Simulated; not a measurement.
# Mo3W2: from a guess to a relaxed structure, part 4 of 4

Where does this trial cell of Mo3W2 go when cell and atoms are let free?

DFT PBE, scalar-relativistic, plane waves, PAW. Earlier steps stand in the parts before.

## Step 5: Full relaxation

The end of the coarse run is made exact in the group found at a tolerance of 0.06 Å and reduced to its primitive cell.

input.yaml reads:

```yaml
crystal:
  lattice:
    - [1.4961936585, 0.8638278115, 10.5149448519]
    - [-1.4961936585, 0.8638278115, 10.5149448519]
    - [0.0, -1.727655623, 10.5149448519]
  atoms:
    - { symbol: Mo, position: [0.1005714162, 0.1005714162, 0.1005714162] }
    - { symbol: Mo, position: [0.8994285838, 0.8994285838, 0.8994285838] }
    - { symbol: Mo, position: [0.5, 0.5, 0.5] }
    - { symbol: W, position: [0.7003957524, 0.7003957524, 0.7003957524] }
    - { symbol: W, position: [0.2996042476, 0.2996042476, 0.2996042476] }
basis:
  ecutwfc: 420
kpoints:
  mp_grid: { grid: [12, 12, 12] }
hamiltonian:
  xc: pbe
scf:
  occupations: { method: gaussian, width: 0.1 }
output:
  forces: true
  stress: true
  eigenvalues: true
relax:
  adjacent_minimum: "off"
  f_tol: 0.01
  max_steps: 80
  cell: { stress_tol: 0.05 }
```

Command:

```bash
dft run input.yaml --threads 1 --pin off --max-ram 2560MiB --backend cpu --events-out ev --progress --plain --runs-dir out
```

What it wrote:

```text
Warning: RAYON_NUM_THREADS=1 ignored (pool sized by the plan → 1); use --threads N
basis.fft_grid_basis auto: the FFT boxes are laid along the combinations [[1, 0, -1], [0, 1, -1], [0, 0, 1]] of the cell's own vectors, 2.992, 2.992 and 10.656 Å long. The dense box has 24×24×72 points. Along the cell's own vectors, as sized, it would have 72×72×72, 9.00 times as many. Of the 12 symmetry operations that the crystal satisfies within crystal.symmetry.tolerance (time reversal apart; of a slab, those that keep its plane) the dense box along the cell's own vectors carries 12, and the one as laid loses 8 of those. basis.fft_grid_basis: typed keeps the cell's own vectors: state it where this run's energies or levels are differenced outside the engine with another run's, or held beside a run that keeps those vectors.
Engine: dft, x86_64-unknown-linux-gnu
Pseudopotentials: kind: paw
Pseudopotential: Mo, paw, valence charge 14, recommended cutoff 420 eV (normal), Mo.paw
Pseudopotential: W, paw, valence charge 14, recommended cutoff 420 eV (normal), W.paw
Functional definition: PBE
  parameter kappa = 0.804
  parameter beta = 0.06672455060314922
  exchange = pbe_x(kappa = kappa, mu = beta*pi^2/3)
  correlation = pbe_c(beta = beta)
Crystal: 5 atoms, lattice volume = 81.540 Å³
Basis set: ecut = 420 eV, 1559 PW (Γ), FFT grids on a1−a3, a2−a3, a3, exchange–correlation on 48×48×144 points (8 copies of the dense FFT grid, shifted against one another)
Bands: 42, of which v1, the nominal top of the filled ones, is band 35 counted from 1 (34 counted from 0)
Symmetry: 12 space group operations
Space group: R-3m (ITA 166), of the structure as read, at distance tolerance 4.3e-5 Å
k-points: 189 of 1728
Non-local potential: Mo, projectors of the file, l = 0: 3, l = 1: 2, l = 2: 2, l = 3: 1
Non-local potential: W, projectors of the file, l = 0: 3, l = 1: 2, l = 2: 2, l = 3: 1
PAW form: soft (Blöchl's): semilocal exchange-correlation on the pseudo side does not see the compensation charge
PAW one-centre angular grid: Mo, 590 points (default); XC on 64 Gauss nodes
PAW one-centre angular grid: W, 590 points (default); XC on 64 Gauss nodes
Initial density: superposition of atomic densities (neutral atoms: chi_scale 0, normalization atom), corrected by the library's trained network
Initial wavefunctions: pseudopotential atomic-orbital guess
Functional: x = pbe(κ = 0.804, μ = 0.2195149727645171), c = pbe(β = 0.06672455060314922)
SCF iter   1: F=—  HF=-35635.792461 eV  |F-HF|=—  |Δ(HF+E_count)|=         —  Δρ=5.55e-3  dr2=1.77e-2  ethr=1.77e-3  ⟨swp⟩=4.4  Hψ=29895  notcnv=0
preconditioner: auto → Kerker (q_TF=auto, 2.660 Å⁻¹)  [metal: Δε(μ)=0.002 eV  Ē_g=4.228 eV  σ=0.100 eV  W_gap=0.01  n_scr=32 (ndim 8)  ℏωp=22.5 eV  f_vac=0.000  D(μ)=4.16/eV (n_scr^D=46)]
SCF iter   2: F=—  HF=-35635.790498 eV  |F-HF|=—  |Δ(HF+E_count)|=   1.96e-3  Δρ=2.96e-3  dr2=5.74e-3  ethr=2.52e-5  ⟨swp⟩=1.1  Hψ=9483  notcnv=0
SCF iter   3: F=—  HF=-35635.790002 eV  |F-HF|=—  |Δ(HF+E_count)|=   4.96e-4  Δρ=2.73e-4  dr2=5.20e-5  ethr=8.20e-6  ⟨swp⟩=2.4  Hψ=12217  notcnv=0
SCF iter   4: F=—  HF=-35635.790013 eV  |F-HF|=—  |Δ(HF+E_count)|=   1.11e-5  Δρ=5.74e-5  dr2=4.41e-6  ethr=7.43e-8  ⟨swp⟩=2.0  Hψ=10510  notcnv=0
SCF iter   5: F=—  HF=-35635.790013 eV  |F-HF|=—  |Δ(HF+E_count)|=   3.92e-7  Δρ=1.31e-5  dr2=1.12e-7  ethr=6.30e-9  ⟨swp⟩=1.9  Hψ=9759  notcnv=0
SCF iter   6: F=-35635.790013 eV  HF=-35635.790013 eV  |F-HF|=1.83e-9  |Δ(HF+E_count)|=   2.06e-8  Δρ=2.52e-6  dr2=5.24e-9  ethr=1.43e-10  ⟨swp⟩=6.8  Hψ=27896  notcnv=0
SCF 1 converged in 6 iterations: F = -35635.790013 eV  dr2 = 5.24e-9
relax step   1: F+E_penalty+E_count = -35635.79001260 eV  Δ(F+E_penalty+E_count) = +0.000e0 eV  max|allowed force component| = 5.994e-2 eV/Å  Δτ_max = 0.0000 Å  P = +0.740 GPa  Ω = 81.540 Å³  (6 SCF iters, dr2 threshold 1.00e-7 eV, accepted)
Crystal: 5 atoms, lattice volume = 82.958 Å³
Basis set: ecut = 420 eV, 1607 PW (Γ), FFT grids on a1−a3, a2−a3, a3, exchange–correlation on 48×48×144 points (8 copies of the dense FFT grid, shifted against one another)
Initial density: handed on by an earlier stage of this run
Initial wavefunctions: those handed on with the density
iter 1 solved again at ethr=1.27e-5 eV; its pass at ethr=3.10e-3 eV (dr2=8.87e-3 eV) is discarded
SCF iter   1: F=—  HF=-35635.776343 eV  |F-HF|=—  |Δ(HF+E_count)|=         —  Δρ=2.70e-3  dr2=8.82e-3  ethr=1.27e-5  ⟨swp⟩=1.8  Hψ=39284  notcnv=0
preconditioner: auto → Kerker (q_TF=auto, 2.652 Å⁻¹)  [metal: Δε(μ)=0.001 eV  Ē_g=4.177 eV  σ=0.100 eV  W_gap=0.01  n_scr=32 (ndim 8)  ℏωp=22.3 eV  f_vac=0.000  D(μ)=4.07/eV (n_scr^D=44)]
SCF iter   2: F=—  HF=-35635.775881 eV  |F-HF|=—  |Δ(HF+E_count)|=   4.62e-4  Δρ=1.61e-3  dr2=3.14e-3  ethr=1.26e-5  ⟨swp⟩=1.0  Hψ=7938  notcnv=0
SCF iter   3: F=—  HF=-35635.775616 eV  |F-HF|=—  |Δ(HF+E_count)|=   2.65e-4  Δρ=1.62e-4  dr2=1.90e-5  ethr=4.49e-6  ⟨swp⟩=2.2  Hψ=11163  notcnv=0
SCF iter   4: F=—  HF=-35635.775649 eV  |F-HF|=—  |Δ(HF+E_count)|=   3.34e-5  Δρ=2.70e-5  dr2=1.05e-6  ethr=2.72e-8  ⟨swp⟩=2.0  Hψ=10723  notcnv=0
iter 5 did not close the SCF: its close was put off for the readings that it lacked (scf_convergence_deferred on its scf_iter line)
SCF iter   5: F=-35635.775649 eV  HF=-35635.775649 eV  |F-HF|=2.78e-8  |Δ(HF+E_count)|=   7.29e-8  Δρ=8.52e-6  dr2=6.35e-8  ethr=1.51e-9  ⟨swp⟩=1.2  Hψ=8083  notcnv=0
SCF iter   6: F=-35635.775649 eV  HF=-35635.775649 eV  |F-HF|=3.90e-9  |Δ(HF+E_count)|=   1.41e-8  Δρ=1.70e-6  dr2=5.36e-9  ethr=9.07e-11  ⟨swp⟩=2.5  Hψ=24028  notcnv=0
the search or the solves at the SCF's close seem to have found levels that the self-consistency loop had missed (the run counts 1). By its estimate they hold under 1e-12 electrons; where the run keeps them, the occupations were computed again with them
SCF 2 converged in 6 iterations: F = -35635.775649 eV  dr2 = 5.36e-9
relax step   2: F+E_penalty+E_count = -35635.77564927 eV  Δ(F+E_penalty+E_count) = +1.436e-2 eV  max|allowed force component| = 9.262e-2 eV/Å  Δτ_max = 0.0122 Å  P = -3.219 GPa  Ω = 82.958 Å³  energy of the carried Pulay correction = -4.738e-4 eV  (6 SCF iters, dr2 threshold 5.00e-7 eV, rejected (line search))
Crystal: 5 atoms, lattice volume = 81.880 Å³
iter 1 solved again at ethr=7.15e-6 eV; its pass at ethr=3.10e-3 eV (dr2=5.00e-3 eV) is discarded
SCF iter   1: F=—  HF=-35635.793107 eV  |F-HF|=—  |Δ(HF+E_count)|=         —  Δρ=1.84e-3  dr2=5.10e-3  ethr=7.15e-6  ⟨swp⟩=2.0  Hψ=41591  notcnv=0
preconditioner: auto → Kerker (q_TF=auto, 2.658 Å⁻¹)  [metal: Δε(μ)=0.002 eV  Ē_g=4.218 eV  σ=0.100 eV  W_gap=0.01  n_scr=32 (ndim 8)  ℏωp=22.5 eV  f_vac=0.000  D(μ)=4.11/eV (n_scr^D=46)]
SCF iter   2: F=—  HF=-35635.792874 eV  |F-HF|=—  |Δ(HF+E_count)|=   2.33e-4  Δρ=1.10e-3  dr2=1.81e-3  ethr=7.15e-6  ⟨swp⟩=1.0  Hψ=7938  notcnv=0
SCF iter   3: F=—  HF=-35635.792738 eV  |F-HF|=—  |Δ(HF+E_count)|=   1.36e-4  Δρ=1.11e-4  dr2=7.53e-6  ethr=2.59e-6  ⟨swp⟩=2.1  Hψ=10790  notcnv=0
SCF iter   4: F=—  HF=-35635.792761 eV  |F-HF|=—  |Δ(HF+E_count)|=   2.29e-5  Δρ=1.76e-5  dr2=5.09e-7  ethr=1.08e-8  ⟨swp⟩=2.1  Hψ=11093  notcnv=0
SCF iter   5: F=—  HF=-35635.792760 eV  |F-HF|=—  |Δ(HF+E_count)|=   1.03e-6  Δρ=5.32e-6  dr2=2.45e-8  ethr=7.27e-10  ⟨swp⟩=2.6  Hψ=12054  notcnv=0
SCF iter   6: F=—  HF=-35635.792760 eV  |F-HF|=—  |Δ(HF+E_count)|=   4.35e-9  Δρ=8.73e-7  dr2=5.50e-10  ethr=3.49e-11  ⟨swp⟩=2.4  Hψ=12581  notcnv=0
SCF iter   7: F=-35635.792760 eV  HF=-35635.792760 eV  |F-HF|=7.28e-12  |Δ(HF+E_count)|=  3.64e-11  Δρ=1.74e-7  dr2=1.69e-11  ethr=1.00e-12  ⟨swp⟩=5.4  Hψ=29172  notcnv=0
SCF 3 converged in 7 iterations: F = -35635.792760 eV  dr2 = 1.69e-11
relax step   3: F+E_penalty+E_count = -35635.79275972 eV  Δ(F+E_penalty+E_count) = -2.747e-3 eV  max|allowed force component| = 2.256e-2 eV/Å  Δτ_max = 0.0038 Å  P = -0.205 GPa  Ω = 81.880 Å³  energy of the carried Pulay correction = -1.141e-4 eV  (7 SCF iters, accepted)
Crystal: 5 atoms, lattice volume = 81.847 Å³
iter 1 solved again at ethr=1.93e-7 eV; its pass at ethr=3.10e-3 eV (dr2=1.35e-4 eV) is discarded
SCF iter   1: F=—  HF=-35635.792823 eV  |F-HF|=—  |Δ(HF+E_count)|=         —  Δρ=1.56e-4  dr2=1.37e-4  ethr=1.93e-7  ⟨swp⟩=2.7  Hψ=35185  notcnv=0
preconditioner: auto → Kerker (q_TF=auto, 2.658 Å⁻¹)  [metal: Δε(μ)=0.008 eV  Ē_g=4.220 eV  σ=0.100 eV  W_gap=0.04  n_scr=32 (ndim 8)  ℏωp=22.5 eV  f_vac=0.000  D(μ)=4.12/eV (n_scr^D=46)]
SCF iter   2: F=—  HF=-35635.792843 eV  |F-HF|=—  |Δ(HF+E_count)|=   2.04e-5  Δρ=8.04e-5  dr2=3.68e-5  ethr=1.93e-7  ⟨swp⟩=1.0  Hψ=7938  notcnv=0
SCF iter   3: F=—  HF=-35635.792842 eV  |F-HF|=—  |Δ(HF+E_count)|=   1.36e-6  Δρ=9.67e-6  dr2=3.53e-7  ethr=5.26e-8  ⟨swp⟩=1.1  Hψ=7966  notcnv=0
iter 4 did not close the SCF: its close was put off for the readings that it lacked (scf_convergence_deferred on its scf_iter line)
SCF iter   4: F=-35635.792842 eV  HF=-35635.792842 eV  |F-HF|=8.56e-9  |Δ(HF+E_count)|=   3.22e-8  Δρ=1.92e-6  dr2=1.02e-8  ethr=5.04e-10  ⟨swp⟩=1.3  Hψ=8178  notcnv=0
iter 5 did not close the SCF: its close was put off for the readings that it lacked (scf_convergence_deferred on its scf_iter line)
SCF iter   5: F=-35635.792842 eV  HF=-35635.792842 eV  |F-HF|=8.88e-10  |Δ(HF+E_count)|=  9.75e-10  Δρ=7.12e-7  dr2=1.01e-9  ethr=1.46e-11  ⟨swp⟩=2.0  Hψ=10237  notcnv=0
SCF iter   6: F=-35635.792842 eV  HF=-35635.792842 eV  |F-HF|=1.46e-11  |Δ(HF+E_count)|=  1.16e-10  Δρ=1.70e-7  dr2=2.65e-11  ethr=1.44e-12  ⟨swp⟩=1.1  Hψ=19779  notcnv=0
SCF 4 converged in 6 iterations: F = -35635.792842 eV  dr2 = 2.65e-11
relax step   4: F+E_penalty+E_count = -35635.79284201 eV  Δ(F+E_penalty+E_count) = -8.230e-5 eV  max|allowed force component| = 1.510e-2 eV/Å  Δτ_max = 0.0007 Å  P = -0.096 GPa  Ω = 81.847 Å³  energy of the carried Pulay correction = -1.030e-4 eV  (6 SCF iters, dr2 threshold 2.51e-7 eV, accepted)
Crystal: 5 atoms, lattice volume = 81.813 Å³
iter 1 solved again at ethr=3.48e-7 eV; its pass at ethr=3.10e-3 eV (dr2=2.44e-4 eV) is discarded
SCF iter   1: F=—  HF=-35635.792865 eV  |F-HF|=—  |Δ(HF+E_count)|=         —  Δρ=1.97e-4  dr2=2.44e-4  ethr=3.48e-7  ⟨swp⟩=1.0  Hψ=28645  notcnv=0
preconditioner: auto → Kerker (q_TF=auto, 2.658 Å⁻¹)  [metal: Δε(μ)=0.008 eV  Ē_g=4.222 eV  σ=0.100 eV  W_gap=0.04  n_scr=32 (ndim 8)  ℏωp=22.5 eV  f_vac=0.000  D(μ)=4.11/eV (n_scr^D=46)]
SCF iter   2: F=—  HF=-35635.792861 eV  |F-HF|=—  |Δ(HF+E_count)|=   3.78e-6  Δρ=1.03e-4  dr2=7.05e-5  ethr=3.48e-7  ⟨swp⟩=1.0  Hψ=7938  notcnv=0
SCF iter   3: F=—  HF=-35635.792882 eV  |F-HF|=—  |Δ(HF+E_count)|=   2.06e-5  Δρ=1.16e-5  dr2=2.98e-7  ethr=1.01e-7  ⟨swp⟩=1.1  Hψ=7992  notcnv=0
SCF iter   4: F=—  HF=-35635.792880 eV  |F-HF|=—  |Δ(HF+E_count)|=   1.92e-6  Δρ=2.64e-6  dr2=5.95e-9  ethr=4.26e-10  ⟨swp⟩=2.7  Hψ=11154  notcnv=0
iter 5 did not close the SCF: its close was put off for the readings that it lacked (scf_convergence_deferred on its scf_iter line)
SCF iter   5: F=-35635.792880 eV  HF=-35635.792880 eV  |F-HF|=1.35e-9  |Δ(HF+E_count)|=   1.27e-9  Δρ=5.83e-7  dr2=1.54e-9  ethr=8.50e-12  ⟨swp⟩=2.0  Hψ=10801  notcnv=0
SCF iter   6: F=-35635.792880 eV  HF=-35635.792880 eV  |F-HF|=1.46e-11  |Δ(HF+E_count)|=  1.09e-10  Δρ=1.63e-7  dr2=2.44e-11  ethr=2.20e-12  ⟨swp⟩=1.6  Hψ=17198  notcnv=0
SCF 5 converged in 6 iterations: F = -35635.792880 eV  dr2 = 2.44e-11
relax step   5: F+E_penalty+E_count = -35635.79287998 eV  Δ(F+E_penalty+E_count) = -3.797e-5 eV  max|allowed force component| = 4.830e-3 eV/Å  Δτ_max = 0.0009 Å  P = +0.007 GPa  Ω = 81.813 Å³  energy of the carried Pulay correction = -9.184e-5 eV  (6 SCF iters, dr2 threshold 4.46e-8 eV, accepted)
Initial wavefunctions: pseudopotential atomic-orbital guess (no wavefunctions were taken with the density)
iter 1 solved again at ethr=6.15e-9 eV; its pass at ethr=3.10e-3 eV (dr2=4.31e-6 eV) is discarded
SCF iter   1: F=—  HF=-35635.792955 eV  |F-HF|=—  |Δ(HF+E_count)|=         —  Δρ=5.18e-5  dr2=7.08e-8  ethr=6.15e-9  ⟨swp⟩=4.0  Hψ=54340  notcnv=0
preconditioner: auto → Kerker (q_TF=auto, 2.658 Å⁻¹)  [metal: Δε(μ)=0.007 eV  Ē_g=4.223 eV  σ=0.100 eV  W_gap=0.04  n_scr=32 (ndim 8)  ℏωp=22.5 eV  f_vac=0.000  D(μ)=4.11/eV (n_scr^D=46)]
SCF iter   2: F=—  HF=-35635.792983 eV  |F-HF|=—  |Δ(HF+E_count)|=   2.79e-5  Δρ=2.64e-5  dr2=1.83e-8  ethr=1.01e-10  ⟨swp⟩=2.3  Hψ=11116  notcnv=0
SCF iter   3: F=—  HF=-35635.792984 eV  |F-HF|=—  |Δ(HF+E_count)|=   9.73e-7  Δρ=5.79e-7  dr2=7.98e-11  ethr=2.61e-11  ⟨swp⟩=2.0  Hψ=14578  notcnv=0
iter 4 did not close the SCF: its close was put off for the readings that it lacked (scf_convergence_deferred on its scf_iter line)
SCF iter   4: F=-35635.792984 eV  HF=-35635.792984 eV  |F-HF|=2.18e-11  |Δ(HF+E_count)|=  7.28e-11  Δρ=1.18e-7  dr2=4.34e-12  ethr=1.00e-12  ⟨swp⟩=1.0  Hψ=7938  notcnv=0
iter 5 did not close the SCF: its close was put off for the readings that it lacked (scf_convergence_deferred on its scf_iter line)
SCF iter   5: F=-35635.792984 eV  HF=-35635.792984 eV  |F-HF|=7.28e-12  |Δ(HF+E_count)|=  1.46e-11  Δρ=1.30e-8  dr2=1.09e-13  ethr=1.00e-12  ⟨swp⟩=1.0  Hψ=7938  notcnv=0
iter 6 did not close the SCF: its close was put off for the readings that it lacked (scf_convergence_deferred on its scf_iter line)
SCF iter   6: F=-35635.792984 eV  HF=-35635.792984 eV  |F-HF|=2.18e-11  |Δ(HF+E_count)|=  7.28e-12  Δρ=2.82e-9  dr2=7.57e-15  ethr=1.00e-12  ⟨swp⟩=1.0  Hψ=7938  notcnv=0
iter 7 did not close the SCF: its close was put off for the readings that it lacked (scf_convergence_deferred on its scf_iter line)
SCF iter   7: F=-35635.792984 eV  HF=-35635.792984 eV  |F-HF|=0.00e0  |Δ(HF+E_count)|=  2.18e-11  Δρ=6.44e-10  dr2=5.69e-16  ethr=1.00e-12  ⟨swp⟩=1.0  Hψ=7938  notcnv=0
SCF iter   8: F=-35635.792984 eV  HF=-35635.792984 eV  |F-HF|=0.00e0  |Δ(HF+E_count)|=  7.28e-12  Δρ=2.07e-10  dr2=3.16e-17  ethr=1.00e-12  ⟨swp⟩=1.0  Hψ=16632  notcnv=0
SCF 6 converged in 8 iterations: F = -35635.792984 eV  dr2 = 3.16e-17
relax step   6: F+E_penalty+E_count = -35635.79298360 eV  Δ(F+E_penalty+E_count) = -1.036e-4 eV  max|allowed force component| = 4.829e-3 eV/Å  Δτ_max = 0.0000 Å  P = +0.007 GPa  Ω = 81.813 Å³  stress off target by 1.28e-2 GPa  SCF on the basis re-selected at this cell (its energy is not comparable with the rows above)  (8 SCF iters)
basis re-selected at this cell: Δ(F+E_penalty+E_count) = -1.036e-4 eV, ΔP = -0.000 GPa vs the last step (what re-selecting the basis moved, of the pressure what is left beyond the Pulay correction that the steps carried, after the strain that the cell walked since its last selection, with what the two solves' SCF thresholds leave and, on support functions, any second-order correction that the steps lacked; it is no measure of the basis error at this ecutwfc). This SCF's stress stands 1.28e-2 GPa from its target on what of the cell is left free (relax.cell.stress_tol is 5.00e-2 GPa) and its largest allowed force component is 4.83e-3 eV/Å (relax.f_tol is 1.00e-2 eV/Å): within both
SCF converged after 8 iterations
Free energy (F): -35635.792984 eV
Harris-Foulkes:  -35635.792984 eV  (|F-HF|=0.00e0)
Internal energy: -35635.772418 eV  (E = F + TS)
E sigma→0 (E₀):  -35635.782701 eV
Entropy (-TS):   -0.020565 eV (-4.113 meV/atom)
Fermi energy:    20.533523 eV
--- Per-component energies (eV) ---
  E_band       = -389.514713
  E_kinetic    = 2219.678750
  E_local      = -3746.557727  (includes V_loc(G=0)·N_el)
  E_nonlocal   = 430.798072
  E_hartree    = 1275.341778
  E_xc         = -1082.603818
  E_vxc        = -1162.334253  (∫ρ·V_xc dr)
  E_paw        = -26728.803099  (= ΣΔE_a)
  E_vpaw       = -681.783115  (= ΣTr[D̂ρ^β])
  E_aug_tail   = 0.000005  (compensation charges beyond the density's cutoff)
  E_ewald      = -8003.626379
  E_smearing   = -0.020565  (= −TS)
  E_closure    = 0.000000  (closes the sum)
  Σ components = -35635.792984   (vs F -35635.792984, Δ=0.00e0)
--- Forces (eV/Å), atoms counted from 1 ---
  atom   1  Mo    -0.00000000     0.00000000     0.00414771
  atom   2  Mo     0.00000000    -0.00000000    -0.00414771
  atom   3  Mo     0.00000000    -0.00000000    -0.00000000
  atom   4  W     -0.00000000    -0.00000000    -0.00482895
  atom   5  W      0.00000000     0.00000000     0.00482895
  max |Σ_I F_I| component: 1.16e-18 eV/Å
--- Stress (GPa, compression-positive) ---
        0.004005       0.000000      -0.000000
        0.000000       0.004005       0.000000
       -0.000000       0.000000       0.012814
  P = ⅓ Tr σ = 0.0069 GPa (0.069 kbar)
--- Band table (eV; the first three rows and the last of 189) ---
  k-point 0: bands = ["-53.3149", "-53.2283", "-40.4414", "-40.2908", "-40.1712", "-17.9563", "-17.3292", "-17.3292", "-17.2551", "-17.1807", "-17.1807", "-15.0009", "-14.3976", "-14.2063", "-14.2063", "-14.0637", "-14.0637", "-13.9459", "-13.9459", "-13.8318", "12.2796", "14.3863", "14.7355", "15.5813", "15.7647", "18.5242", "18.5242", "18.9992", "18.9992", "19.1056", "19.1056", "19.7794", "19.7794", "19.8378", "19.8378", "19.8482", "19.8613", "21.4693", "21.5704", "21.5704", "21.6654", "21.6654"]
  k-point 1: bands = ["-53.3112", "-53.2271", "-40.4326", "-40.2859", "-40.1703", "-17.9445", "-17.3996", "-17.3418", "-17.2283", "-17.2133", "-17.1860", "-14.9882", "-14.4337", "-14.2220", "-14.2160", "-14.1110", "-14.0727", "-13.9730", "-13.9487", "-13.8282", "12.5094", "14.5761", "14.9315", "15.7588", "15.9391", "18.4484", "18.6084", "18.7298", "18.8772", "18.9562", "19.0654", "19.1427", "19.3124", "19.7330", "20.0926", "20.5040", "20.5868", "21.0445", "21.0898", "21.2939", "21.5112", "21.5305"]
  k-point 2: bands = ["-53.3007", "-53.2243", "-40.4077", "-40.2724", "-40.1686", "-17.9143", "-17.5303", "-17.3753", "-17.3106", "-17.2044", "-17.2014", "-14.9550", "-14.5337", "-14.2632", "-14.2615", "-14.2188", "-14.0975", "-14.0259", "-13.9578", "-13.8366", "13.1539", "15.0666", "15.4205", "16.1403", "16.4462", "17.9591", "18.1878", "18.2865", "18.5062", "18.5539", "18.8290", "19.5265", "19.5676", "19.8891", "20.1980", "20.3352", "20.4787", "20.6767", "20.9763", "21.0896", "21.4766", "21.7661"]
  k-point 188: bands = ["-53.3149", "-53.2283", "-40.4414", "-40.2909", "-40.1712", "-17.9571", "-17.3292", "-17.3292", "-17.2533", "-17.1807", "-17.1807", "-15.0106", "-14.3821", "-14.2064", "-14.2064", "-14.0635", "-14.0635", "-13.9460", "-13.9460", "-13.8387", "12.3960", "13.7847", "15.0969", "15.7687", "15.8279", "18.8050", "18.8050", "18.8279", "18.8279", "19.0044", "19.0044", "19.6566", "19.6566", "19.6968", "19.6968", "20.0375", "20.0786", "20.8371", "20.8876", "22.1952", "22.1952", "22.3188"]
--- Relaxed structure (5 steps of the walk, 4 accepted, 1 SCFs on fresh bases) ---
  F+E_penalty+E_count = -35635.79298360 eV   max|allowed force component| = 4.829e-3 eV/Å   (the final SCF, on the basis selected at the relaxed cell)
  cell:  # Å, volume = 81.8134 Å³
    - [1.5014201023228346, 0.866845300242803, 10.476818980151661]
    - [-1.5014201023228346, 0.866845300242803, 10.476818980151661]
    - [-5.164339855163772e-20, -1.7336906004856087, 10.476818980151661]
  atoms:
    - { symbol: Mo, position: [0.10074429281068387, 0.10074429281068387, 0.10074429281068385] }
    - { symbol: Mo, position: [0.8992557071893161, 0.8992557071893161, 0.8992557071893161] }
    - { symbol: Mo, position: [0.5000000000000001, 0.5000000000000001, 0.5000000000000001] }
    - { symbol: W, position: [0.7005171732569883, 0.7005171732569883, 0.7005171732569881] }
    - { symbol: W, position: [0.2994828267430117, 0.2994828267430117, 0.2994828267430117] }
```

Wall time 94 s (1 thread of Intel Xeon 6975P-C (Granite Rapids), shared host); peak memory 0.73 GiB.

Step by step:

| step | E - E(step 1) (eV/cell) | largest force component (eV/Å) | pressure (GPa) | volume (Å³) |
| --- | --- | --- | --- | --- |
| 1 | 0.0000 | 0.0599 | 0.74 | 81.54 |
| 2 | 0.0144 | 0.0926 | -3.22 | 82.96 |
| 3 | -0.0027 | 0.0226 | -0.20 | 81.88 |
| 4 | -0.0028 | 0.0151 | -0.10 | 81.85 |
| 5 | -0.0029 | 0.0048 | 0.01 | 81.81 |
| 6 | -0.0030 | 0.0048 | 0.01 | 81.81 |

Step 1 is the start. Step 6 repeats the geometry before it on a plane-wave basis chosen anew for that cell, so its energy need not be comparable with the rows above. Step 2 was tried and not accepted.

Lengths and angles in the start's conventional setting:

|  | before | after | change |
| --- | --- | --- | --- |
| a (Å) | 2.992 | 3.003 | +0.3 % |
| b (Å) | 2.992 | 3.003 | +0.3 % |
| c (Å) | 31.545 | 31.430 | -0.4 % |
| volume (Å³/atom) | 16.31 | 16.36 | +0.3 % |
| shortest distance (Å) | 2.708 | 2.702 | -0.2 % |
| space group (0.01 Å) | R-3m | R-3m | same |

Forces and stress were held to the start's 12 operations: a distortion of lower symmetry was not tested.

## Step 6: Outcome

This closing draws on all 4 parts. Changes of volume or cell count from the first structure of part 1.

| quantity | value |
| --- | --- |
| symmetry at the end (tolerance 0.05 Å) | space group R-3m (No. 166) |
| conventional cell | a = 3.003 Å, b = 3.003 Å, c = 31.430 Å, α = 90.00°, β = 90.00°, γ = 120.00° |
| volume | 16.36 Å³/atom |
| energy over the elements | +0.39 eV/atom |
| gap on the mesh | none (metal) |

**Reading.** The space group R-3m (No. 166) is kept, and the volume per atom shrinks by 7.7 % from the first guess. With a positive formation energy it can't be a ground state. No finished test with a distortion of lower symmetry is shown, so the end may be a saddle point. The runs treat W without spin-orbit coupling. Other magnetic orders were not searched.
